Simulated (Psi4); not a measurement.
# C2HClFIn (SMILES C#[C][In]([F])[Cl]): B2PLYP/def2-SVP (core potential, density fitting for correlation)

What is the vertical singlet–triplet gap of C2HClFIn at B2PLYP/def2-SVP (core potential, density fitting for correlation)? 

Program for the calculation: Psi4 1.11.

4 further runs of the same task are left out: 1 that didn't finish, 3 set aside as unsound or not needed. Runs told in other sessions of the task aren't counted.

## Step 1: The molecule

C2HClFIn: 6 atoms, total charge 0, spin state singlet. SMILES: `C#[C][In]([F])[Cl]`. The shape is that of a PBE0-D4/def2-TZVP optimisation.

Bond lengths: C1–C2 1.206 Å, C2–In3 2.048 Å, In3–F4 1.933 Å, In3–Cl5 2.293 Å, C1–H6 1.067 Å. Angles: C1–C2–In3 179.4°, C2–In3–F4 120.7°, C2–In3–Cl5 127.6°, F4–In3–Cl5 111.7°, C2–C1–H6 179.8°.

## Step 2: The energy at B2PLYP/def2-SVP (core potential, density fitting for correlation)

Input file job.inp:

```
memory 2.2 GB

molecule m {
  0 1
  C      1.088300     0.340300     1.700800
  C      0.438900     0.120100     0.708700
  In    -0.655800    -0.235700    -0.984700
  F     -1.773600    -1.806600    -1.123700
  Cl    -0.759200     1.049500    -2.880900
  H      1.661500     0.532400     2.579900
  symmetry c1
  no_reorient
  no_com
}

set {
  reference rks
  puream true
  e_convergence 1e-09
  d_convergence 1e-08
  scf_type pk
  dft_radial_points 99
  dft_spherical_points 590
  num_frozen_docc 12
}

E, wfn = energy("b2plyp/def2-SVP", return_wfn=True)
```

Launch:

```
$ psi4 job.inp job.out -n 1
```

job.out:

```text
[...]
    !!!  WARNING: ECP capability is in beta. Please check occupations closely.  !!!
[...]
  Running in c1 symmetry.
[...]
  Nuclear repulsion =  274.588230394353843
[...]
  Multiplicity = 1
[...]
  Nalpha       = 30
  Nbeta        = 30
[...]
    Number of basis functions: 91
[...]
   @RKS iter   1:  -825.70302547245660   -1.61004e+00   7.20261e-03 DIIS/ADIIS
[...]
   @RKS iter  13:  -825.91645467014234   -4.88853e-12   2.91311e-09 DIIS
[...]
    Orbital Energies [Eh]
    ---------------------
    Doubly Occupied:
       1A   -102.874897     2A    -25.292627     3A    -10.661221
       4A    -10.646687     5A     -9.907597     6A     -7.552469
       7A     -7.548034     8A     -7.547545     9A     -5.026472
      10A     -3.374793    11A     -3.367334    12A     -3.365010
      13A     -1.244411    14A     -0.964499    15A     -0.942106
      16A     -0.934917    17A     -0.932903    18A     -0.926822
      19A     -0.885538    20A     -0.870659    21A     -0.642001
      22A     -0.544133    23A     -0.472496    24A     -0.454924
      25A     -0.454113    26A     -0.418696    27A     -0.386817
      28A     -0.379815    29A     -0.365367    30A     -0.363148
[...]
  @RKS Final Energy:  -825.91645467014234
   => Energetics <=
    Nuclear Repulsion Energy =            274.5882303943538432
    One-Electron Energy =               -1759.5624781590079238
    Two-Electron Energy =                 690.9707359799406277
    DFT Exchange-Correlation Energy =     -31.9129428854288122
    Empirical Dispersion Energy =           0.0000000000000000
    VV10 Nonlocal Energy =                  0.0000000000000000
    Total Energy =                       -825.9164546701423433
[...]
 Multipole Moments:
 ------------------------------------------------------------------------------------
     Multipole            Electronic (a.u.)      Nuclear  (a.u.)        Total (a.u.)
 ------------------------------------------------------------------------------------
 L = 1.  Multiply by 2.5417464519 to convert [e a0] to [Debye]
 Dipole X            :         60.9253044          -60.1233374            0.8019669
 Dipole Y            :          0.6406257           -0.1375721            0.5030536
 Dipole Z            :        119.4643595         -118.5432757            0.9210838
 Magnitude           :                                                    1.3208366
[...]
```

It took 7.5 s on 1 thread of Intel Xeon 6975P-C (Granite Rapids), shared host; peak memory 0.94 GiB.

## Step 3: The triplet

Input file c2hclfin.xyz:

```xyz
6
C2HClFIn
C      1.088300     0.340300     1.700800
C      0.438900     0.120100     0.708700
In    -0.655800    -0.235700    -0.984700
F     -1.773600    -1.806600    -1.123700
Cl    -0.759200     1.049500    -2.880900
H      1.661500     0.532400     2.579900
```

Input file run_ase.py:

```python
import numpy as np
from ase.calculators.psi4 import Psi4
from ase.io import read

atoms = read('c2hclfin.xyz')
calc = Psi4(atoms=atoms, method='b2plyp', basis='def2-SVP', memory='2200MB', num_threads=1, charge=0, multiplicity=3, label='psi4-calc', reference='uks')
calc.psi4.set_options({'puream': True, 'e_convergence': 1e-09, 'd_convergence': 1e-08, 'scf_type': 'pk', 'dft_radial_points': 99, 'dft_spherical_points': 590, 'num_frozen_docc': 12, 'maxiter': 100})
atoms.calc = calc

print(f'energy: {atoms.get_potential_energy():.6f} eV')
```

Launch:

```
$ python run_ase.py
```

psi4-calc.dat:

```text
[...]
    !!!  WARNING: ECP capability is in beta. Please check occupations closely.  !!!
[...]
  Running in c1 symmetry.
[...]
  Nuclear repulsion =  274.588230394353843
[...]
  Multiplicity = 3
[...]
  Nalpha       = 31
  Nbeta        = 29
[...]
    Number of basis functions: 91
[...]
   @UKS iter   1:  -825.21349327082260   -1.11754e+00   8.94296e-03 ADIIS/DIIS
[...]
   @UKS iter  26:  -825.74287332687118   -7.50333e-12   6.66911e-09 DIIS
[...]
   @S^2 Observed:                2.007006164E+00
[...]
    Orbital Energies [Eh]
    ---------------------
    Alpha Occupied:
       1A   -102.860338     2A    -25.277201     3A    -10.709167
       4A    -10.701478     5A     -9.893025     6A     -7.537770
       7A     -7.533628     8A     -7.533057     9A     -5.005445
      10A     -3.352265    11A     -3.347232    12A     -3.344890
      13A     -1.229214    14A     -0.971098    15A     -0.945992
      16A     -0.916806    17A     -0.914146    18A     -0.911790
      19A     -0.906031    20A     -0.869179    21A     -0.684960
      22A     -0.562391    23A     -0.494080    24A     -0.469783
      25A     -0.443119    26A     -0.442554    27A     -0.423570
      28A     -0.403211    29A     -0.373950    30A     -0.366918
      31A     -0.188423
[...]
  @UKS Final Energy:  -825.74287332687118
   => Energetics <=
    Nuclear Repulsion Energy =            274.5882303943538432
    One-Electron Energy =               -1759.5719935678621368
    Two-Electron Energy =                 691.1616140120709133
    DFT Exchange-Correlation Energy =     -31.9207241654337857
    Empirical Dispersion Energy =           0.0000000000000000
    VV10 Nonlocal Energy =                  0.0000000000000000
    Total Energy =                       -825.7428733268711767
  UHF NO Occupations:
  HONO-2 :   29  A 1.9980906
  HONO-1 :   30  A 1.0000000
[...]
 Multipole Moments:
 ------------------------------------------------------------------------------------
     Multipole            Electronic (a.u.)      Nuclear  (a.u.)        Total (a.u.)
 ------------------------------------------------------------------------------------
 L = 1.  Multiply by 2.5417464519 to convert [e a0] to [Debye]
 Dipole X            :         -6.2343558            7.4796576            1.2453018
 Dipole Y            :        -10.1439889           10.7658489            0.6218600
 Dipole Z            :          1.0438763            0.5966822            1.6405585
 Magnitude           :                                                    2.1514922
[...]
```

On the terminal:

```text
energy: -22475.005913 eV
```

Run time: 20 s. Hardware: 1 thread of Intel Xeon 6975P-C (Granite Rapids), shared host; peak memory 0.95 GiB.

## Step 4: Summary of results

At B2PLYP/def2-SVP (core potential, density fitting for correlation), 12 core orbitals frozen:

| quantity | value |
| --- | --- |
| singlet: total energy | -826.13302 Eh |
| singlet: HOMO energy (SCF part's orbitals) | -9.88 eV |
| singlet: LUMO energy (SCF part's orbitals) | -0.85 eV |
| singlet: HOMO–LUMO gap (SCF part's orbitals) | 9.03 eV |
| triplet: total energy | -825.94124 Eh |
| triplet: HOMO energy (SCF part's orbitals) (highest over α and β) | -5.13 eV |
| triplet: LUMO energy (SCF part's orbitals) (lowest over α and β) | -4.38 eV |
| triplet: ⟨S²⟩ | 2.007 |
| vertical energy of the triplet above the singlet | 5.219 eV |

In words: At this shape the triplet lies 5.22 eV (120 kcal/mol) above the singlet.
